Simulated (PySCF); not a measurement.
# C6H9N2O+: first hyperpolarisability

Aim: compute the first hyperpolarisability of C6H9N2O+ (`Cn1c(C=O)cc[n+]1C`).

Programs: PySCF 2.14.0, with routines of our own; each step states its level. All values are computed. Atoms count from 0.

## 1. The system as given

18 atoms, charge 1, multiplicity 1; geometry from: GFN2-xTB.

## 2. First hyperpolarisability: quadratic response CAM-B3LYP/def2-SVPD

The job: settings as JSON, then the geometry in Å.

```
{"job": {"kind": "beta", "xc": "CAM-B3LYP", "basis": "def2-SVPD", "wavelengths": [1064, 800]}, "charge": 1, "multiplicity": 1}
C     -0.123125    -1.697506     0.455995
N      0.096501    -0.330531     0.081939
C      1.289503     0.260115    -0.138547
C      2.578409    -0.449342    -0.017013
O      2.674782    -1.603874     0.284544
C      1.049935     1.591466    -0.479830
C     -0.322055     1.742307    -0.447273
N     -0.872072     0.570067    -0.106223
C     -2.270772     0.286271     0.044921
H      0.388586    -1.913173     1.396283
H     -1.183223    -1.905762     0.565315
H      0.302113    -2.362857    -0.298332
H      3.443485     0.195136    -0.233193
H      1.778952     2.338878    -0.717444
H     -0.917075     2.611770    -0.647112
H     -2.591038    -0.487854    -0.655285
H     -2.834182     1.193180    -0.164869
H     -2.497483    -0.031973     1.064467
```

Level: quadratic response CAM-B3LYP/def2-SVPD first hyperpolarisability, Taylor convention, gas phase.

Launch:

```
$ OMP_NUM_THREADS=1 python excited_run.py task.json out
```

One launch serves the whole session: the jobs run in the order shown.

Standard output:

```text
coarse grid: 15312 points
cycle   1  E = -417.7128962226  dE =  2.390e+00  |g| = 9.709e-01  |ddm| = 9.442e+00
cycle   2  E = -417.3334095460  dE =  3.795e-01  |g| = 1.723e+00  |ddm| = 4.618e+00
cycle   3  E = -417.9339809722  dE = -6.006e-01  |g| = 1.066e-01  |ddm| = 3.103e+00
cycle   4  E = -417.9342894720  dE = -3.085e-04  |g| = 1.142e-01  |ddm| = 3.994e-01
cycle   5  E = -417.9370071969  dE = -2.718e-03  |g| = 1.840e-02  |ddm| = 1.800e-01
cycle   6  E = -417.9370873814  dE = -8.018e-05  |g| = 6.236e-03  |ddm| = 4.126e-02
cycle   7  E = -417.9371009303  dE = -1.355e-05  |g| = 2.445e-03  |ddm| = 2.006e-02
cycle   8  E = -417.9371028912  dE = -1.961e-06  |g| = 6.532e-04  |ddm| = 7.951e-03
final grid: 148792 points
cycle   9  E = -418.0165042032  dE = -4.859e-05  |g| = 3.553e-03  |ddm| = 1.413e-01
cycle  10  E = -418.0165042358  dE = -3.260e-08  |g| = 3.893e-03  |ddm| = 1.709e-02
cycle  11  E = -418.0165074481  dE = -3.212e-06  |g| = 8.335e-04  |ddm| = 6.164e-03
cycle  12  E = -418.0165075885  dE = -1.403e-07  |g| = 2.389e-04  |ddm| = 1.529e-03
cycle  13  E = -418.0165076002  dE = -1.177e-08  |g| = 9.231e-05  |ddm| = 5.772e-04
cycle  14  E = -418.0165076021  dE = -1.917e-09  |g| = 2.834e-05  |ddm| = 1.716e-04
cycle  15  E = -418.0165076024  dE = -2.399e-10  |g| = 1.288e-05  |ddm| = 7.013e-05
converged SCF energy = -418.0165076024

Lowest singlets (eV, f): 3.6220 0.0002  5.5709 0.1752  5.9569 0.2296

First hyperpolarisability (au)
process     nm      |vector|   parallel      HRS      DR
static         -      218.76     108.85      84.81   6.469
shg       1064.0      276.90     145.03     107.63   6.273
eope      1064.0      235.69     119.38          -       -
shg        800.0      341.60     185.34     133.08   6.127
eope       800.0      250.24     128.43          -       -
```

Run time: 64 s. Hardware: 1 thread of Arm Neoverse V2, shared host; peak memory 1.1 GiB.

The fields below are evaluated on a grid from the run's orbitals.

Frontier orbitals at CAM-B3LYP/def2-SVPD, with the share of their density that lies nearest to each atom:

```tsv
orbital	energy (eV)	lies on
HOMO	-13.69	O4 68 %; H12 14 %; C2 9 %
LUMO	-5.71	C2, C3 about 16 % each; O4 17 %; N1, N7 about 14 % each
```

ELF in a plane through or near 14 of the atoms.

Values, 10 rows by 14 columns:
```
0.00 0.00 0.00 0.00 0.00 0.00 0.00 0.00 0.00 0.00 0.00 0.00 0.00 0.00
0.00 0.00 0.00 0.00 0.00 0.11 0.02 0.00 0.02 0.00 0.00 0.00 0.00 0.00
0.00 0.00 0.00 0.00 0.60 1.00 0.83 0.10 0.99 0.97 0.00 0.00 0.00 0.00
0.00 0.00 0.22 0.47 0.01 0.70 0.69 0.22 0.86 0.27 0.14 0.15 0.00 0.00
0.00 0.00 0.98 1.00 0.42 0.49 0.68 0.48 0.67 0.35 1.00 0.98 0.01 0.00
0.00 0.00 0.02 0.41 0.24 0.62 0.76 0.50 0.55 0.10 0.39 0.07 0.00 0.00
0.00 0.00 0.65 0.87 0.80 0.07 0.42 0.53 0.29 0.20 0.19 0.01 0.00 0.00
0.00 0.00 0.07 0.38 0.33 0.02 0.56 0.79 1.00 0.11 0.00 0.00 0.00 0.00
0.00 0.00 0.00 0.00 0.00 0.00 0.01 0.01 0.04 0.00 0.00 0.00 0.00 0.00
0.00 0.00 0.00 0.00 0.00 0.00 0.00 0.00 0.00 0.00 0.00 0.00 0.00 0.00
```
The map spans 11.9 Å across and 10.6 Å up, centred on the molecule. Atoms in the plane (x, y in Å): C0 (-0.1, -1.8), N1 (-0.1, -0.3), C2 (-1.2, 0.5), C3 (-2.6, 0.0), O4 (-2.9, -1.2), C5 (-0.8, 1.8), C6 (0.6, 1.7), N7 (0.9, 0.4), C8 (2.3, -0.1), H10 (0.9, -2.1), H12 (-3.4, 0.8), H13 (-1.4, 2.7), H14 (1.3, 2.5), H16 (3.0, 0.8).

log10 of the density (e/Å³) in the same plane.

Ten even steps from ' ' (-4.0) to '@' (2.0):
```
                                                        
                                                        
                ..::::::::......::....                  
              ..::--====----::------::..                
            ..::--==++**++====++++++==--..              
        ....::::==++**##********##**++--::....          
      ..::------==++**##@@####%%****====----::..        
    ..::==++++++==++**####**####**++++++++++==::..      
    ..--==************##******####**********==--..      
    ..--==++**########%%######%%%%######****==--..      
    ..::==++**####******##@@##******##%%**++==::..      
    ..--==++######**++++**##**++++++****++==--::..      
    ..--==**##@@##**++++**##****++==++++==--::..        
    ..::==++******++==++**@@####**++==----::..          
      ..::--==========++********++==--::....            
        ....::::::::----==========--::..                
                  ....::::::::::::....                  
                      ............                      
                                                        
                                                        
```
The map spans 11.9 Å across and 10.6 Å up, centred on the molecule. Atoms in the plane (x, y in Å): C0 (-0.1, -1.8), N1 (-0.1, -0.3), C2 (-1.2, 0.5), C3 (-2.6, 0.0), O4 (-2.9, -1.2), C5 (-0.8, 1.8), C6 (0.6, 1.7), N7 (0.9, 0.4), C8 (2.3, -0.1), H10 (0.9, -2.1), H12 (-3.4, 0.8), H13 (-1.4, 2.7), H14 (1.3, 2.5), H16 (3.0, 0.8).

On the surface of density 0.002 e/bohr³ the electrostatic potential runs from 1.79 V near O4 to 5.61 V near H14.

## 3. First hyperpolarisability: quadratic response revPBE/def2-SVPD

The job, as its differences from that of step 2:

```diff
@@ -1,2 +1,2 @@
-{"job": {"kind": "beta", "xc": "CAM-B3LYP", "basis": "def2-SVPD", "wavelengths": [1064, 800]}, "charge": 1, "multiplicity": 1}
+{"job": {"kind": "beta", "xc": "revPBE", "basis": "def2-SVPD", "wavelengths": [1064, 800]}, "charge": 1, "multiplicity": 1}
 C     -0.123125    -1.697506     0.455995
```

Method: quadratic response revPBE/def2-SVPD first hyperpolarisability, Taylor convention, gas phase.

Standard output:

```text
coarse grid: 15312 points
cycle   1  E = -417.8315155260  dE =  1.735e+00  |g| = 9.759e-01  |ddm| = 9.325e+00
cycle   2  E = -414.5074611525  dE =  3.324e+00  |g| = 3.241e+00  |ddm| = 4.851e+00
cycle   3  E = -417.8666465789  dE = -3.359e+00  |g| = 7.800e-01  |ddm| = 3.995e+00
cycle   4  E = -418.0226565926  dE = -1.560e-01  |g| = 3.015e-01  |ddm| = 1.652e+00
cycle   5  E = -418.0324670344  dE = -9.810e-03  |g| = 2.315e-01  |ddm| = 6.768e-01
cycle   6  E = -418.0446258572  dE = -1.216e-02  |g| = 4.291e-02  |ddm| = 3.728e-01
cycle   7  E = -418.0449583219  dE = -3.325e-04  |g| = 1.837e-02  |ddm| = 8.737e-02
cycle   8  E = -418.0450406715  dE = -8.235e-05  |g| = 3.308e-03  |ddm| = 3.585e-02
cycle   9  E = -418.0450419798  dE = -1.308e-06  |g| = 2.327e-03  |ddm| = 8.240e-03
final grid: 148792 points
cycle  10  E = -418.1131639593  dE = -3.908e-05  |g| = 2.010e-02  |ddm| = 3.529e-01
cycle  11  E = -418.1126314788  dE =  5.325e-04  |g| = 5.294e-02  |ddm| = 1.024e-01
cycle  12  E = -418.1132422790  dE = -6.108e-04  |g| = 8.200e-03  |ddm| = 8.090e-02
cycle  13  E = -418.1132570062  dE = -1.473e-05  |g| = 1.231e-03  |ddm| = 1.185e-02
cycle  14  E = -418.1132573446  dE = -3.384e-07  |g| = 6.172e-04  |ddm| = 2.563e-03
cycle  15  E = -418.1132574263  dE = -8.171e-08  |g| = 1.348e-04  |ddm| = 1.165e-03
cycle  16  E = -418.1132574301  dE = -3.796e-09  |g| = 4.917e-05  |ddm| = 3.050e-04
cycle  17  E = -418.1132574305  dE = -4.153e-10  |g| = 2.913e-05  |ddm| = 1.219e-04
converged SCF energy = -418.1132574305

Lowest singlets (eV, f): 2.9521 0.0000  4.7383 0.0002  4.8107 0.0640

First hyperpolarisability (au)
process     nm      |vector|   parallel      HRS      DR
static         -      298.53      143.8     116.16   6.365
shg       1064.0      401.20     205.33     156.02   6.345
eope      1064.0      327.45     161.07          -       -
eope       800.0      352.91     176.31          -       -
```

Wall time 61 s (1 thread of Arm Neoverse V2, shared host); peak memory 1.1 GiB.

Warnings kept with the result: second harmonic within 0.3 eV of the first excitation or beyond it: left out.

## 4. First hyperpolarisability: CAM-B3LYP/def2-SVPP

The job: settings as JSON, then the geometry in Å.

```
{"job": {"kind": "beta", "xc": "CAM-B3LYP", "basis": "def2-SVPP", "wavelengths": [1064, 800], "scf": {"diis": false, "max_cycle": 53}}, "charge": 1, "multiplicity": 1}
C     -0.065133    -0.897981     0.241221
N      0.051049    -0.174851     0.043346
C      0.682147     0.137601    -0.073291
C      1.363978    -0.237702    -0.009000
O      1.414960    -0.848449     0.150524
C      0.555416     0.841886    -0.253830
C     -0.170367     0.921680    -0.236607
N     -0.461326     0.301565    -0.056192
C     -1.201238     0.151437     0.023763
H      0.205562    -1.012069     0.738634
H     -0.625925    -1.008148     0.299052
H      0.159818    -1.249951    -0.157818
H      1.821604     0.103227    -0.123359
H      0.941066     1.237266    -0.379528
H     -0.485133     1.381626    -0.342322
H     -1.370659    -0.258075    -0.346646
H     -1.499282     0.631192    -0.087216
H     -1.321169    -0.016914     0.563103
```

With the program's defaults for keys left out, this is: CAM-B3LYP/def2-SVPP.

Standard output:

```text
KeyError: 'Basis set def2-SVPP does not exist'
```

Wall time 0.01 s (1 thread of Arm Neoverse V2, shared host).

Diagnosis: The input was refused with the message shown. Besides, the coordinates were scaled in this input. Cure: check the setting that the message names, and undo the other change.

## 5. First hyperpolarisability: quadratic response CAM-B3LYP/def2-SVPD in dichloromethane

The job: settings as JSON, then the geometry in Å.

```
{"job": {"kind": "beta", "xc": "CAM-B3LYP", "basis": "def2-SVPD", "wavelengths": [1064, 800], "solvent": "dichloromethane", "frozen_core": false}, "charge": 1, "multiplicity": 1}
C     -0.123125    -1.697506     0.455995
N      0.096501    -0.330531     0.081939
C      1.289503     0.260115    -0.138547
C      2.578409    -0.449342    -0.017013
O      2.674782    -1.603874     0.284544
C      1.049935     1.591466    -0.479830
C     -0.322055     1.742307    -0.447273
N     -0.872072     0.570067    -0.106223
C     -2.270772     0.286271     0.044921
H      0.388586    -1.913173     1.396283
H     -1.183223    -1.905762     0.565315
H      0.302113    -2.362857    -0.298332
H      3.443485     0.195136    -0.233193
H      1.778952     2.338878    -0.717444
H     -0.917075     2.611770    -0.647112
H     -2.591038    -0.487854    -0.655285
H     -2.834182     1.193180    -0.164869
H     -2.497483    -0.031973     1.064467
```

With the program's defaults for keys left out, this is: quadratic response CAM-B3LYP/def2-SVPD first hyperpolarisability, Taylor convention, IEF-PCM dichloromethane (non-equilibrium response, no local-field factor).

Standard output:

```text
coarse grid: 15312 points
cycle   1  E = -417.8224339963  dE =  2.281e+00  |g| = 9.237e-01  |ddm| = 9.482e+00
cycle   2  E = -417.5708150255  dE =  2.516e-01  |g| = 1.508e+00  |ddm| = 3.975e+00
cycle   3  E = -418.0168138655  dE = -4.460e-01  |g| = 8.485e-02  |ddm| = 2.439e+00
cycle   4  E = -418.0173946181  dE = -5.808e-04  |g| = 8.168e-02  |ddm| = 3.008e-01
cycle   5  E = -418.0187729125  dE = -1.378e-03  |g| = 1.571e-02  |ddm| = 1.293e-01
cycle   6  E = -418.0188329059  dE = -5.999e-05  |g| = 5.094e-03  |ddm| = 3.556e-02
cycle   7  E = -418.0188429965  dE = -1.009e-05  |g| = 2.060e-03  |ddm| = 1.719e-02
cycle   8  E = -418.0188445687  dE = -1.572e-06  |g| = 5.936e-04  |ddm| = 6.663e-03
final grid: 148792 points
cycle   9  E = -418.0982004150  dE = -4.880e-05  |g| = 3.436e-03  |ddm| = 1.408e-01
cycle  10  E = -418.0982009121  dE = -4.971e-07  |g| = 3.540e-03  |ddm| = 1.686e-02
cycle  11  E = -418.0982035325  dE = -2.620e-06  |g| = 7.400e-04  |ddm| = 5.547e-03
cycle  12  E = -418.0982036441  dE = -1.116e-07  |g| = 2.477e-04  |ddm| = 1.437e-03
cycle  13  E = -418.0982036578  dE = -1.374e-08  |g| = 7.974e-05  |ddm| = 5.704e-04
cycle  14  E = -418.0982036594  dE = -1.542e-09  |g| = 2.824e-05  |ddm| = 1.536e-04
cycle  15  E = -418.0982036596  dE = -2.917e-10  |g| = 1.445e-05  |ddm| = 7.714e-05
converged SCF energy = -418.0982036596

Lowest singlets (eV, f): 3.8475 0.0002  5.3429 0.2106  5.6951 0.3062

First hyperpolarisability (au)
process     nm      |vector|   parallel      HRS      DR
shg       1064.0      600.01     335.06     232.07   6.542
shg        800.0      758.55     431.27     293.42   6.553
```

It took 80 s on 1 thread of Arm Neoverse V2, shared host; peak memory 1.2 GiB.

## 6. First hyperpolarisability: quadratic response HSE06/def2-SVPD

The job, as its differences from that of step 5:

```diff
@@ -1,2 +1,2 @@
-{"job": {"kind": "beta", "xc": "CAM-B3LYP", "basis": "def2-SVPD", "wavelengths": [1064, 800], "solvent": "dichloromethane", "frozen_core": false}, "charge": 1, "multiplicity": 1}
+{"job": {"kind": "beta", "xc": "HSE06", "basis": "def2-SVPD", "wavelengths": [1064, 800]}, "charge": 1, "multiplicity": 1}
 C     -0.123125    -1.697506     0.455995
```

With the program's defaults for keys left out, this is: quadratic response HSE06/def2-SVPD first hyperpolarisability, Taylor convention, gas phase.

Standard output:

```text
coarse grid: 15312 points
cycle   1  E = -417.5219412124  dE =  2.022e+00  |g| = 9.288e-01  |ddm| = 8.403e+00
cycle   2  E = -414.8491540069  dE =  2.673e+00  |g| = 2.910e+00  |ddm| = 4.325e+00
cycle   3  E = -417.6236417908  dE = -2.774e+00  |g| = 5.747e-01  |ddm| = 3.635e+00
cycle   4  E = -417.7053198901  dE = -8.168e-02  |g| = 2.410e-01  |ddm| = 1.299e+00
cycle   5  E = -417.7155688444  dE = -1.025e-02  |g| = 1.353e-01  |ddm| = 5.257e-01
cycle   6  E = -417.7196188216  dE = -4.050e-03  |g| = 2.564e-02  |ddm| = 2.284e-01
cycle   7  E = -417.7197331332  dE = -1.143e-04  |g| = 1.104e-02  |ddm| = 5.641e-02
cycle   8  E = -417.7197606318  dE = -2.750e-05  |g| = 2.907e-03  |ddm| = 2.093e-02
cycle   9  E = -417.7197616003  dE = -9.685e-07  |g| = 1.879e-03  |ddm| = 7.328e-03
final grid: 148792 points
cycle  10  E = -417.7822851937  dE = -5.196e-05  |g| = 8.161e-03  |ddm| = 2.479e-01
cycle  11  E = -417.7822450393  dE =  4.015e-05  |g| = 1.539e-02  |ddm| = 3.583e-02
cycle  12  E = -417.7823004425  dE = -5.540e-05  |g| = 2.284e-03  |ddm| = 2.243e-02
cycle  13  E = -417.7823017098  dE = -1.267e-06  |g| = 3.097e-04  |ddm| = 3.909e-03
cycle  14  E = -417.7823017385  dE = -2.873e-08  |g| = 2.588e-04  |ddm| = 8.811e-04
cycle  15  E = -417.7823017311  dE =  7.400e-09  |g| = 3.814e-05  |ddm| = 4.158e-04
cycle  16  E = -417.7823017314  dE = -2.831e-10  |g| = 1.555e-05  |ddm| = 8.565e-05
converged SCF energy = -417.7823017314

Lowest singlets (eV, f): 3.4284 0.0001  5.3253 0.1197  5.7683 0.2634

First hyperpolarisability (au)
process     nm      |vector|   parallel      HRS      DR
static         -      250.77     122.39      97.04   6.525
shg       1064.0      323.55     166.84     125.37   6.405
eope      1064.0      271.76     135.18          -       -
shg        800.0      406.81     217.93     157.73   6.342
eope       800.0      289.93     146.27          -       -
```

Run time: 84 s. Hardware: 1 thread of Arm Neoverse V2, shared host; peak memory 1.2 GiB.

## 7. Outcome

| quantity | value |
| --- | --- |
| β vector (step 2, quadratic response CAM-B3LYP/def2-SVPD) | static 219, SHG 1064.0 nm 277, SHG 800.0 nm 342 au |
| β vector (step 3, quadratic response revPBE/def2-SVPD) | static 299, SHG 1064.0 nm 401 au |
| β vector (step 5, quadratic response CAM-B3LYP/def2-SVPD in dichloromethane) | SHG 1064.0 nm 600, SHG 800.0 nm 759 au |
| β vector (step 6, quadratic response HSE06/def2-SVPD) | static 251, SHG 1064.0 nm 324, SHG 800.0 nm 407 au |
| runs | 1 failed, 0 ended on unsound input |

In words: β grows from 219 au (static) to 342 au for doubling at 800.0 nm: normal dispersion, which grows as twice the photon energy moves toward the bright states. 
